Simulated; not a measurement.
# HfB2 (110): surface bands without and with spin-orbit coupling

Which states of the HfB2 (110) slab sit at its faces? Bands are computed with their weight on the outer planes, first scalar-relativistic and then with spin-orbit coupling at the same geometry.

Computed with an electronic-structure code (DFT PBE, scalar-relativistic, plane waves, PAW, unless a step's input says otherwise).

2 further runs of the same task are left out: 2 set aside as unsound or not needed.

## Step 1: Starting point

Symmetry: Pmmm, No. 47, orthorhombic system. The conventional cell has a = 3.487 Å, b = 5.448 Å, c = 24.436 Å, α = 90.00°, β = 90.00°, γ = 90.00°. Hf (site symmetry mm2) has 8 B at 2.54 to 2.55 Å as nearest neighbours. B (site symmetry m) is surrounded by 2 B at 1.73 to 1.77 Å and 4 Hf at 2.45 to 2.55 Å. Hf (site symmetry mm2) is surrounded by 12 B at 2.45 to 2.54 Å. B (site symmetry m) has 3 B at 1.77 to 1.84 Å and 6 Hf at 2.52 to 2.54 Å as nearest neighbours. Hf (site symmetry mm2) is surrounded by 12 B at 2.51 to 2.53 Å. B (site symmetry m) has 3 B at 1.82 to 1.84 Å and 6 Hf at 2.51 to 2.54 Å as nearest neighbours. Hf (site symmetry mmm) has 12 B at 2.52 Å as nearest neighbours. B (site symmetry m2m) has 3 B at 1.82 Å and 6 Hf at 2.52 Å as nearest neighbours.

Coordinates:

```cif
data_structure
_symmetry_space_group_name_H-M 'P 1'
_symmetry_Int_Tables_number 1
_cell_length_a 3.4870
_cell_length_b 5.4476
_cell_length_c 24.4355
_cell_angle_alpha 90.000
_cell_angle_beta 90.000
_cell_angle_gamma 90.000
_cell_volume 464.18
loop_
_atom_site_label
_atom_site_type_symbol
_atom_site_fract_x
_atom_site_fract_y
_atom_site_fract_z
_atom_site_occupancy
Hf1 Hf 0.00000 0.50000 0.30415 1
B1 B 0.50000 0.15848 0.30914 1
B2 B 0.50000 0.84152 0.30914 1
Hf2 Hf 0.00000 0.00000 0.36990 1
B3 B 0.50000 0.66500 0.37000 1
B4 B 0.50000 0.33500 0.37000 1
Hf3 Hf 0.00000 0.50000 0.43558 1
B5 B 0.50000 0.16734 0.43542 1
B6 B 0.50000 0.83266 0.43542 1
Hf4 Hf 0.00000 0.00000 0.50000 1
B7 B 0.50000 0.66682 0.50000 1
B8 B 0.50000 0.33318 0.50000 1
Hf5 Hf 0.00000 0.50000 0.56442 1
B9 B 0.50000 0.16734 0.56458 1
B10 B 0.50000 0.83266 0.56458 1
Hf6 Hf 0.00000 0.00000 0.63010 1
B11 B 0.50000 0.66500 0.63000 1
B12 B 0.50000 0.33500 0.63000 1
Hf7 Hf 0.00000 0.50000 0.69585 1
B13 B 0.50000 0.15848 0.69086 1
B14 B 0.50000 0.84152 0.69086 1
```

Miller indices refer to the conventional cell of the relaxed bulk, P6/mmm (No. 191): a = 3.145 Å, b = 3.145 Å, c = 3.487 Å, α = 90.00°, β = 90.00°, γ = 120.00°.

As cut, it was a (110) slab, 9.4 Å thick as cut, with 15 Å of vacuum; its outer planes are HfB2 (top) and HfB2 (bottom); it was relaxed in an earlier run.

## Step 2: Bands of the relaxed slab

The cell repeats along c, and a dipole correction in the vacuum removes the field between the copies.

The input, input.yaml:

```yaml
crystal:
  lattice:
    - [3.4870323192, 0.0, 0.0]
    - [0.0, 5.4475917261, 0.0]
    - [0.0, 0.0, 24.4355056485]
  atoms:
    - { symbol: Hf, position: [0.0, 0.5, 0.3041533416] }
    - { symbol: B, position: [0.5, 0.1584840722, 0.3091393233] }
    - { symbol: B, position: [0.5, 0.8415159278, 0.3091393233] }
    - { symbol: Hf, position: [0.0, 0.0, 0.369902402] }
    - { symbol: B, position: [0.5, 0.6650045596, 0.3699985173] }
    - { symbol: B, position: [0.5, 0.3349954404, 0.3699985173] }
    - { symbol: Hf, position: [0.0, 0.5, 0.4355796526] }
    - { symbol: B, position: [0.5, 0.1673378457, 0.4354194361] }
    - { symbol: B, position: [0.5, 0.8326621543, 0.4354194361] }
    - { symbol: Hf, position: [0.0, 0.0, 0.5000000026] }
    - { symbol: B, position: [0.5, 0.6668228905, 0.5000000024] }
    - { symbol: B, position: [0.5, 0.3331771095, 0.5000000024] }
    - { symbol: Hf, position: [0.0, 0.5, 0.5644203505] }
    - { symbol: B, position: [0.5, 0.1673378462, 0.5645805674] }
    - { symbol: B, position: [0.5, 0.8326621538, 0.5645805674] }
    - { symbol: Hf, position: [0.0, 0.0, 0.6300975973] }
    - { symbol: B, position: [0.5, 0.6650045591, 0.630001481] }
    - { symbol: B, position: [0.5, 0.3349954409, 0.630001481] }
    - { symbol: Hf, position: [0.0, 0.5, 0.6958466533] }
    - { symbol: B, position: [0.5, 0.1584840664, 0.6908606724] }
    - { symbol: B, position: [0.5, 0.8415159336, 0.6908606724] }
basis:
  ecutwfc: 420
kpoints:
  mp_grid: { grid: [10, 7, 1] }
  band_path:
    path: [[0.5, 0, 0], [0, 0, 0], [0, 0.5, 0], [0.5, 0.5, 0], [0, 0, 0]]
    npoints: 12
hamiltonian:
  xc: pbe
scf:
  occupations: { method: gaussian, width: 0.1 }
  n_extra_bands: 48
output:
  forces: true
  eigenvalues: true
  populations: true
  fatbands: true
efield:
  axis: 3
  dipole_correction: true
  ramp_width: 0.04
```

Command:

```sh
$ dft run input.yaml --threads 4 --pin off --max-ram 10240MiB --backend cpu --events-out ev --progress --plain --runs-dir out
```

## Step 3: The same slab, spin-orbit coupling on

input.yaml, as its differences from that of step 2:

```diff
@@ -38,3 +38,3 @@
   occupations: { method: gaussian, width: 0.1 }
-  n_extra_bands: 48
+  n_extra_bands: 96
 output:
@@ -44,2 +44,9 @@
   fatbands: true
+  write_density: true
+  write_potential: true
+  elf: true
+  volumetric_format: npy
+magnetization:
+  noncollinear: true
+  spin_orbit: true
 efield:
```

What does the calculation give?

As calculated:

| quantity | value |
| --- | --- |

What this shows: Without spin-orbit coupling, states with over 77 % of their weight on the two outermost planes of each face (which hold 57 % of the atoms) lie within 0.3 eV of the Fermi level on 67 % of the path, at Γ, Y among the named points.

Timing: 4 timed runs behind this (inputs of 3 to 21 atoms; 1 unconverged or failed) lasted 7.6 s to 26 min of wall time each, on 4 threads of Arm Neoverse V2. Among them: PBE cell relaxation (3 atoms), 7.6 s; PBE single point (21 atoms), 4 min; PBE relaxation (21 atoms), 5.8 min. The times give a sense of scale, and aren't a controlled comparison. The hosts were shared with other jobs. The program was a development build.
